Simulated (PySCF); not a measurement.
# BrH7P2Si2: core binding energies at several levels of theory, part 2 of 4

PySCF 2.14.0. Atoms count from 0. Earlier steps stand in the parts before.

## 5. X-ray photoelectron lines: PBE0, X2C

Job settings and geometry (Å):

```
{"job": {"kind": "xps", "xc": "PBE0"}, "charge": 0, "multiplicity": 1}
P      0.435893     1.535684     1.413017
Si     1.112398    -0.603815     1.752776
P      2.878012    -1.222220     0.463513
Si     4.050448     0.689796     0.675518
Br     4.439544     0.999867     2.854741
H     -0.567384     1.447653     2.428604
H      1.415962     2.079659     2.299217
H     -0.016756    -1.497736     1.353247
H      1.489769    -0.896739     3.166379
H      2.276175    -0.809866    -0.768760
H      3.329643     1.898679     0.180326
H      5.366163     0.573145    -0.012728
```

Method: delta-SCF UKS PBE0, pcX-2 on the ionised atom, pcseg-1 elsewhere, spin-free X2C.

Output:

```text
ground state, core basis on atom 0 (P), 176 functions
  cycle   1  E = -3866.42548643  |g| = 2.62e-01
  cycle   2  E = -3866.42280212  |g| = 2.78e-01
  cycle   3  E = -3866.44903608  |g| = 3.05e-02
  cycle   4  E = -3866.44930895  |g| = 1.34e-02
  cycle   5  E = -3866.44936875  |g| = 2.37e-03
  cycle   6  E = -3866.44936990  |g| = 5.60e-04
  cycle   7  E = -3866.44936828  |g| = 1.59e-04
  E(ground) = -3866.45333035 Eh
hole in P 1s of atom 0
  cycle   1  E = -3786.38109481  |g| = 4.76e+00
  cycle   2  E = -3785.86210039  |g| = 2.30e+00
  cycle   3  E = -3784.30702897  |g| = 1.52e+00
  cycle   4  E = -3786.74101755  |g| = 9.35e-01
  cycle   5  E = -3787.50439819  |g| = 2.29e-01
  cycle   6  E = -3787.52449600  |g| = 1.11e-01
  cycle   7  E = -3787.53310023  |g| = 2.65e-02
  cycle   8  E = -3787.53353903  |g| = 1.04e-02
  cycle   9  E = -3787.53362952  |g| = 3.14e-03
  cycle  10  E = -3787.53363590  |g| = 7.61e-04
  cycle  11  E = -3787.53363471  |g| = 1.95e-04
  E(ion) = -3787.53764728 Eh   <S^2> = 0.7519   hole on atom = 1.000   binding energy = 2147.405 eV
hole in P 2p of atom 0
  cycle   1  E = -3861.05570197  |g| = 1.36e+00
  cycle   2  E = -3860.88164087  |g| = 1.16e+00
  cycle   3  E = -3861.39167070  |g| = 2.59e-01
  cycle   4  E = -3861.43896707  |g| = 9.43e-02
  cycle   5  E = -3861.44514162  |g| = 3.15e-02
  cycle   6  E = -3861.44580854  |g| = 4.48e-03
  cycle   7  E = -3861.44582246  |g| = 1.79e-03
  cycle   8  E = -3861.44582251  |g| = 3.58e-04
  E(ion) = -3861.44985874 Eh   <S^2> = 0.7528   hole on atom = 1.002   binding energy = 136.151 eV
  2p3/2 = 135.914 eV   2p1/2 = 136.795 eV
ground state, core basis on atom 1 (Si), 176 functions
  cycle   1  E = -3866.41960752  |g| = 2.07e-01
  cycle   2  E = -3866.41965070  |g| = 2.29e-02
  cycle   3  E = -3866.41964413  |g| = 1.75e-02
  cycle   4  E = -3866.41971386  |g| = 2.94e-03
  cycle   5  E = -3866.41971866  |g| = 2.08e-04
  E(ground) = -3866.42359059 Eh
hole in Si 1s of atom 1
  cycle   1  E = -3797.53748204  |g| = 4.39e+00
  cycle   2  E = -3797.64788912  |g| = 2.05e+00
  cycle   3  E = -3798.18125225  |g| = 8.01e-01
  cycle   4  E = -3798.57985359  |g| = 2.89e-01
  cycle   5  E = -3798.64081501  |g| = 3.61e-02
  cycle   6  E = -3798.64137447  |g| = 1.92e-02
  cycle   7  E = -3798.64164686  |g| = 3.43e-03
  cycle   8  E = -3798.64165461  |g| = 8.52e-04
  cycle   9  E = -3798.64165483  |g| = 3.06e-04
  E(ion) = -3798.64558600 Eh   <S^2> = 0.7523   hole on atom = 1.000   binding energy = 1844.333 eV
hole in Si 2p of atom 1
  cycle   1  E = -3862.14873908  |g| = 1.23e+00
  cycle   2  E = -3861.96095359  |g| = 1.12e+00
  cycle   3  E = -3862.44817211  |g| = 2.61e-01
  cycle   4  E = -3862.49729896  |g| = 7.31e-02
  cycle   5  E = -3862.50109585  |g| = 1.65e-02
  cycle   6  E = -3862.50128892  |g| = 3.58e-03
  cycle   7  E = -3862.50129752  |g| = 1.00e-03
  cycle   8  E = -3862.50129714  |g| = 5.00e-04
  cycle   9  E = -3862.50130120  |g| = 1.83e-04
  E(ion) = -3862.50520123 Eh   <S^2> = 0.7545   hole on atom = 1.002   binding energy = 106.625 eV
  2p3/2 = 106.398 eV   2p1/2 = 107.014 eV
ground state, core basis on atom 2 (P), 176 functions
  cycle   1  E = -3866.44911801  |g| = 2.41e-01
  cycle   2  E = -3866.44917823  |g| = 2.25e-02
  cycle   3  E = -3866.44918264  |g| = 1.53e-02
  cycle   4  E = -3866.44923327  |g| = 3.32e-03
  cycle   5  E = -3866.44923915  |g| = 3.61e-04
  E(ground) = -3866.45336014 Eh
hole in P 1s of atom 2
  cycle   1  E = -3786.37797207  |g| = 4.76e+00
  cycle   2  E = -3785.55009323  |g| = 2.41e+00
  cycle   3  E = -3783.35087335  |g| = 1.88e+00
  cycle   4  E = -3787.39656365  |g| = 4.07e-01
  cycle   5  E = -3787.53306002  |g| = 1.26e-01
  cycle   6  E = -3787.54172055  |g| = 5.94e-02
  cycle   7  E = -3787.54412194  |g| = 1.26e-02
  cycle   8  E = -3787.54422215  |g| = 3.36e-03
  cycle   9  E = -3787.54422987  |g| = 9.63e-04
  cycle  10  E = -3787.54422932  |g| = 3.12e-04
  E(ion) = -3787.54840124 Eh   <S^2> = 0.7519   hole on atom = 1.000   binding energy = 2147.113 eV
hole in P 2p of atom 2
  cycle   1  E = -3861.05227689  |g| = 1.37e+00
  cycle   2  E = -3860.85627706  |g| = 1.20e+00
  cycle   3  E = -3861.40515927  |g| = 2.50e-01
  cycle   4  E = -3861.44985337  |g| = 8.55e-02
  cycle   5  E = -3861.45464667  |g| = 2.52e-02
  cycle   6  E = -3861.45506651  |g| = 4.02e-03
  cycle   7  E = -3861.45507512  |g| = 1.46e-03
  cycle   8  E = -3861.45507900  |g| = 3.82e-04
  E(ion) = -3861.45924629 Eh   <S^2> = 0.7531   hole on atom = 1.002   binding energy = 135.897 eV
  2p3/2 = 135.651 eV   2p1/2 = 136.531 eV
ground state, core basis on atom 3 (Si), 176 functions
  cycle   1  E = -3866.42267598  |g| = 2.08e-01
  cycle   2  E = -3866.42271793  |g| = 2.72e-02
  cycle   3  E = -3866.42269944  |g| = 2.25e-02
  cycle   4  E = -3866.42282268  |g| = 3.95e-03
  cycle   5  E = -3866.42282872  |g| = 3.36e-04
  E(ground) = -3866.42555212 Eh
hole in Si 1s of atom 3
  cycle   1  E = -3797.51107911  |g| = 4.39e+00
  cycle   2  E = -3796.19161202  |g| = 2.41e+00
  cycle   3  E = -3792.57137463  |g| = 2.26e+00
  cycle   4  E = -3798.45166066  |g| = 4.76e-01
  cycle   5  E = -3798.51586866  |g| = 3.70e-01
  cycle   6  E = -3798.60830624  |g| = 3.85e-02
  cycle   7  E = -3798.60944708  |g| = 1.41e-02
  cycle   8  E = -3798.60959254  |g| = 4.80e-03
  cycle   9  E = -3798.60960910  |g| = 9.98e-04
  cycle  10  E = -3798.60960940  |g| = 2.54e-04
  E(ion) = -3798.61234832 Eh   <S^2> = 0.7522   hole on atom = 1.000   binding energy = 1845.291 eV
hole in Si 2p of atom 3
  cycle   1  E = -3862.12338860  |g| = 1.23e+00
  cycle   2  E = -3861.65267411  |g| = 1.31e+00
  cycle   3  E = -3862.37394729  |g| = 3.52e-01
  cycle   4  E = -3862.46440527  |g| = 9.54e-02
  cycle   5  E = -3862.47023626  |g| = 2.75e-02
  cycle   6  E = -3862.47076008  |g| = 5.93e-03
  cycle   7  E = -3862.47078534  |g| = 1.98e-03
  cycle   8  E = -3862.47078869  |g| = 6.39e-04
  cycle   9  E = -3862.47078932  |g| = 2.58e-04
  E(ion) = -3862.47349550 Eh   <S^2> = 0.7541   hole on atom = 1.002   binding energy = 107.541 eV
  2p3/2 = 107.274 eV   2p1/2 = 107.894 eV
```

Wall time 1.7 min (1 thread of Arm Neoverse V1, shared host); peak memory 0.78 GiB.

Binding energies by hole, beside the orbital energy of the ground state; the difference holds orbital relaxation and, for a density functional, its self-interaction error:

| hole | stands for | environment | ΔSCF (eV; 2p as the shell's mean) | −ε (eV) | ⟨S²⟩ |
| --- | --- | --- | --- | --- | --- |
| P1s on P0 | P0 | phosphorus bonded to Si, 2 H | 2147.41 | 2106.6 | 0.752 |
| P2p on P0 | P0 | phosphorus bonded to Si, 2 H | 136.21 | 129.1 | 0.753 |
| Si1s on Si1 | Si1 | silicon bonded to 2 P, 2 H | 1844.33 | 1807.3 | 0.752 |
| Si2p on Si1 | Si1 | silicon bonded to 2 P, 2 H | 106.60 | 100.2 | 0.754 |
| P1s on P2 | P2 | phosphorus bonded to 2 Si, H | 2147.11 | 2106.7 | 0.752 |
| P2p on P2 | P2 | phosphorus bonded to 2 Si, H | 135.94 | 129.2 | 0.753 |
| Si1s on Si3 | Si3 | silicon bonded to Br, P, 2 H | 1845.29 | 1808.1 | 0.752 |
| Si2p on Si3 | Si3 | silicon bonded to Br, P, 2 H | 107.48 | 100.9 | 0.754 |

With the spin-orbit splitting: P0 2p3/2 135.91, 2p1/2 136.80 eV; Si1 2p3/2 106.40, 2p1/2 107.01 eV; P2 2p3/2 135.65, 2p1/2 136.53 eV; Si3 2p3/2 107.27, 2p1/2 107.89 eV. The table gives each 2p level as the mean over the whole 2p shell (two parts 2p3/2, one part 2p1/2), which differs a little from the single hole in the log.

## 6. X-ray photoelectron lines: PBE, X2C

Same as in step 5 but for these lines:

```diff
@@ -1,2 +1,2 @@
-{"job": {"kind": "xps", "xc": "PBE0"}, "charge": 0, "multiplicity": 1}
+{"job": {"kind": "xps", "xc": "PBE"}, "charge": 0, "multiplicity": 1}
 P      0.435893     1.535684     1.413017
```

Level: delta-SCF UKS PBE, pcX-2 on the ionised atom, pcseg-1 elsewhere, spin-free X2C.

Output:

```text
ground state, core basis on atom 0 (P), 176 functions
  cycle   1  E = -3866.22992193  |g| = 2.80e-01
  cycle   2  E = -3866.20943981  |g| = 3.68e-01
  cycle   3  E = -3866.25472751  |g| = 6.38e-02
  cycle   4  E = -3866.25608748  |g| = 2.67e-02
  cycle   5  E = -3866.25631896  |g| = 5.11e-03
  cycle   6  E = -3866.25632330  |g| = 1.77e-03
  cycle   7  E = -3866.25632719  |g| = 4.68e-04
  E(ground) = -3866.26175349 Eh
hole in P 1s of atom 0
  cycle   1  E = -3786.22638873  |g| = 4.79e+00
  cycle   2  E = -3780.91073143  |g| = 3.35e+00
  cycle   3  E = -3765.68773157  |g| = 2.99e+00
  cycle   4  E = -3783.28905777  |g| = 1.86e+00
  cycle   5  E = -3786.70481928  |g| = 9.44e-01
  cycle   6  E = -3787.21158915  |g| = 4.73e-01
  cycle   7  E = -3787.37403627  |g| = 1.32e-01
  cycle   8  E = -3787.38416798  |g| = 6.43e-02
  cycle   9  E = -3787.38751582  |g| = 2.28e-02
  cycle  10  E = -3787.38793387  |g| = 6.00e-03
  cycle  11  E = -3787.38795677  |g| = 3.52e-03
  cycle  12  E = -3787.38796457  |g| = 9.79e-04
  cycle  13  E = -3787.38796625  |g| = 1.87e-04
  E(ion) = -3787.39344412 Eh   <S^2> = 0.7514   hole on atom = 1.000   binding energy = 2146.116 eV
hole in P 2p of atom 0
  cycle   1  E = -3860.87440989  |g| = 1.38e+00
  cycle   2  E = -3856.05103569  |g| = 2.53e+00
  cycle   3  E = -3860.49154536  |g| = 9.37e-01
  cycle   4  E = -3861.24949659  |g| = 1.85e-01
  cycle   5  E = -3861.24727771  |g| = 1.65e-01
  cycle   6  E = -3861.26673139  |g| = 3.15e-02
  cycle   7  E = -3861.26749059  |g| = 1.40e-02
  cycle   8  E = -3861.26763732  |g| = 2.54e-03
  cycle   9  E = -3861.26764000  |g| = 1.70e-03
  cycle  10  E = -3861.26764186  |g| = 3.67e-04
  E(ion) = -3861.27315446 Eh   <S^2> = 0.7517   hole on atom = 1.002   binding energy = 135.747 eV
  2p3/2 = 135.516 eV   2p1/2 = 136.407 eV
ground state, core basis on atom 1 (Si), 176 functions
  cycle   1  E = -3866.22633713  |g| = 2.66e-01
  cycle   2  E = -3866.22630382  |g| = 3.95e-02
  cycle   3  E = -3866.22609605  |g| = 3.94e-02
  cycle   4  E = -3866.22649994  |g| = 9.22e-03
  cycle   5  E = -3866.22653566  |g| = 1.20e-03
  cycle   6  E = -3866.22653090  |g| = 2.60e-04
  E(ground) = -3866.23184807 Eh
hole in Si 1s of atom 1
  cycle   1  E = -3797.37884216  |g| = 4.42e+00
  cycle   2  E = -3794.43750316  |g| = 3.12e+00
  cycle   3  E = -3789.24220840  |g| = 2.38e+00
  cycle   4  E = -3795.36459686  |g| = 1.59e+00
  cycle   5  E = -3798.25288289  |g| = 5.45e-01
  cycle   6  E = -3798.40119638  |g| = 3.43e-01
  cycle   7  E = -3798.48565137  |g| = 9.01e-02
  cycle   8  E = -3798.49047735  |g| = 3.67e-02
  cycle   9  E = -3798.49140932  |g| = 1.58e-02
  cycle  10  E = -3798.49161677  |g| = 4.36e-03
  cycle  11  E = -3798.49163004  |g| = 1.84e-03
  cycle  12  E = -3798.49163307  |g| = 6.20e-04
  cycle  13  E = -3798.49163318  |g| = 1.53e-04
  E(ion) = -3798.49701777 Eh   <S^2> = 0.7517   hole on atom = 1.000   binding energy = 1843.159 eV
hole in Si 2p of atom 1
  cycle   1  E = -3861.96588309  |g| = 1.24e+00
  cycle   2  E = -3861.05265424  |g| = 1.63e+00
  cycle   3  E = -3862.15734974  |g| = 4.41e-01
  cycle   4  E = -3862.29558542  |g| = 1.82e-01
  cycle   5  E = -3862.31881680  |g| = 5.68e-02
  cycle   6  E = -3862.32111828  |g| = 1.54e-02
  cycle   7  E = -3862.32127617  |g| = 3.85e-03
  cycle   8  E = -3862.32128670  |g| = 1.76e-03
  cycle   9  E = -3862.32128906  |g| = 2.72e-04
  E(ion) = -3862.32663123 Eh   <S^2> = 0.7526   hole on atom = 1.002   binding energy = 106.266 eV
  2p3/2 = 106.033 eV   2p1/2 = 106.657 eV
ground state, core basis on atom 2 (P), 176 functions
  cycle   1  E = -3866.25568692  |g| = 3.09e-01
  cycle   2  E = -3866.25567459  |g| = 3.92e-02
  cycle   3  E = -3866.25545369  |g| = 3.90e-02
  cycle   4  E = -3866.25587800  |g| = 1.02e-02
  cycle   5  E = -3866.25592062  |g| = 1.35e-03
  cycle   6  E = -3866.25592513  |g| = 2.56e-04
  E(ground) = -3866.26156266 Eh
hole in P 1s of atom 2
  cycle   1  E = -3786.22281417  |g| = 4.79e+00
  cycle   2  E = -3783.37211549  |g| = 3.07e+00
  cycle   3  E = -3773.03130900  |g| = 2.94e+00
  cycle   4  E = -3785.79279402  |g| = 9.69e-01
  cycle   5  E = -3781.47460893  |g| = 1.86e+00
  cycle   6  E = -3787.12118045  |g| = 5.72e-01
  cycle   7  E = -3787.32610341  |g| = 3.01e-01
  cycle   8  E = -3787.37804003  |g| = 1.52e-01
  cycle   9  E = -3787.39359939  |g| = 6.48e-02
  cycle  10  E = -3787.39679810  |g| = 3.17e-02
  cycle  11  E = -3787.39755908  |g| = 1.14e-02
  cycle  12  E = -3787.39767206  |g| = 1.73e-03
  cycle  13  E = -3787.39767434  |g| = 9.77e-04
  cycle  14  E = -3787.39767418  |g| = 2.39e-04
  E(ion) = -3787.40338658 Eh   <S^2> = 0.7515   hole on atom = 1.000   binding energy = 2145.840 eV
hole in P 2p of atom 2
  cycle   1  E = -3860.87053268  |g| = 1.38e+00
  cycle   2  E = -3858.17130158  |g| = 2.14e+00
  cycle   3  E = -3860.76142020  |g| = 7.58e-01
  cycle   4  E = -3861.26305985  |g| = 1.55e-01
  cycle   5  E = -3861.27033892  |g| = 8.82e-02
  cycle   6  E = -3861.27568296  |g| = 2.52e-02
  cycle   7  E = -3861.27610066  |g| = 6.97e-03
  cycle   8  E = -3861.27613571  |g| = 3.38e-03
  cycle   9  E = -3861.27614000  |g| = 7.43e-04
  cycle  10  E = -3861.27614051  |g| = 2.90e-04
  E(ion) = -3861.28184823 Eh   <S^2> = 0.7519   hole on atom = 1.002   binding energy = 135.505 eV
  2p3/2 = 135.265 eV   2p1/2 = 136.155 eV
ground state, core basis on atom 3 (Si), 176 functions
  cycle   1  E = -3866.22975181  |g| = 2.67e-01
  cycle   2  E = -3866.22964034  |g| = 4.67e-02
  cycle   3  E = -3866.22920912  |g| = 5.25e-02
  cycle   4  E = -3866.22994433  |g| = 1.18e-02
  cycle   5  E = -3866.23000004  |g| = 1.44e-03
  cycle   6  E = -3866.23000181  |g| = 2.79e-04
  E(ground) = -3866.23381495 Eh
hole in Si 1s of atom 3
  cycle   1  E = -3797.35489884  |g| = 4.42e+00
  cycle   2  E = -3794.74828836  |g| = 3.02e+00
  cycle   3  E = -3785.58499929  |g| = 2.93e+00
  cycle   4  E = -3796.95051009  |g| = 9.84e-01
  cycle   5  E = -3794.19671672  |g| = 2.07e+00
  cycle   6  E = -3798.28773252  |g| = 4.39e-01
  cycle   7  E = -3798.36383675  |g| = 3.39e-01
  cycle   8  E = -3798.44123618  |g| = 1.43e-01
  cycle   9  E = -3798.45739034  |g| = 7.55e-02
  cycle  10  E = -3798.46231113  |g| = 1.73e-02
  cycle  11  E = -3798.46252063  |g| = 5.99e-03
  cycle  12  E = -3798.46255087  |g| = 2.10e-03
  cycle  13  E = -3798.46254989  |g| = 6.43e-04
  cycle  14  E = -3798.46254923  |g| = 1.48e-04
  E(ion) = -3798.46638661 Eh   <S^2> = 0.7516   hole on atom = 1.000   binding energy = 1844.046 eV
hole in Si 2p of atom 3
  cycle   1  E = -3861.94256472  |g| = 1.24e+00
  cycle   2  E = -3859.57239208  |g| = 2.04e+00
  cycle   3  E = -3861.96311544  |g| = 6.10e-01
  cycle   4  E = -3862.27464905  |g| = 1.62e-01
  cycle   5  E = -3862.28729584  |g| = 8.73e-02
  cycle   6  E = -3862.29262689  |g| = 2.53e-02
  cycle   7  E = -3862.29306275  |g| = 8.28e-03
  cycle   8  E = -3862.29311952  |g| = 2.18e-03
  cycle   9  E = -3862.29312483  |g| = 6.26e-04
  cycle  10  E = -3862.29312651  |g| = 2.29e-04
  E(ion) = -3862.29692127 Eh   <S^2> = 0.7524   hole on atom = 1.002   binding energy = 107.128 eV
  2p3/2 = 106.848 eV   2p1/2 = 107.477 eV
```

Run time: 42 s. Hardware: 1 thread of Arm Neoverse V1, shared host; peak memory 0.63 GiB.

Binding energies by hole, beside the orbital energy of the ground state; the difference holds orbital relaxation and, for a density functional, its self-interaction error:

| hole | stands for | environment | ΔSCF (eV; 2p as the shell's mean) | −ε (eV) | ⟨S²⟩ |
| --- | --- | --- | --- | --- | --- |
| P1s on P0 | P0 | phosphorus bonded to Si, 2 H | 2146.12 | 2081.6 | 0.751 |
| P2p on P0 | P0 | phosphorus bonded to Si, 2 H | 135.81 | 123.0 | 0.752 |
| Si1s on Si1 | Si1 | silicon bonded to 2 P, 2 H | 1843.16 | 1784.1 | 0.752 |
| Si2p on Si1 | Si1 | silicon bonded to 2 P, 2 H | 106.24 | 94.7 | 0.753 |
| P1s on P2 | P2 | phosphorus bonded to 2 Si, H | 2145.84 | 2081.7 | 0.751 |
| P2p on P2 | P2 | phosphorus bonded to 2 Si, H | 135.56 | 123.1 | 0.752 |
| Si1s on Si3 | Si3 | silicon bonded to Br, P, 2 H | 1844.05 | 1784.9 | 0.752 |
| Si2p on Si3 | Si3 | silicon bonded to Br, P, 2 H | 107.06 | 95.4 | 0.752 |

With the spin-orbit splitting: P0 2p3/2 135.52, 2p1/2 136.41 eV; Si1 2p3/2 106.03, 2p1/2 106.66 eV; P2 2p3/2 135.26, 2p1/2 136.15 eV; Si3 2p3/2 106.85, 2p1/2 107.48 eV. The table gives each 2p level as the mean over the whole 2p shell (two parts 2p3/2, one part 2p1/2), which differs a little from the single hole in the log.

(Part 2 of 4 ends here.)
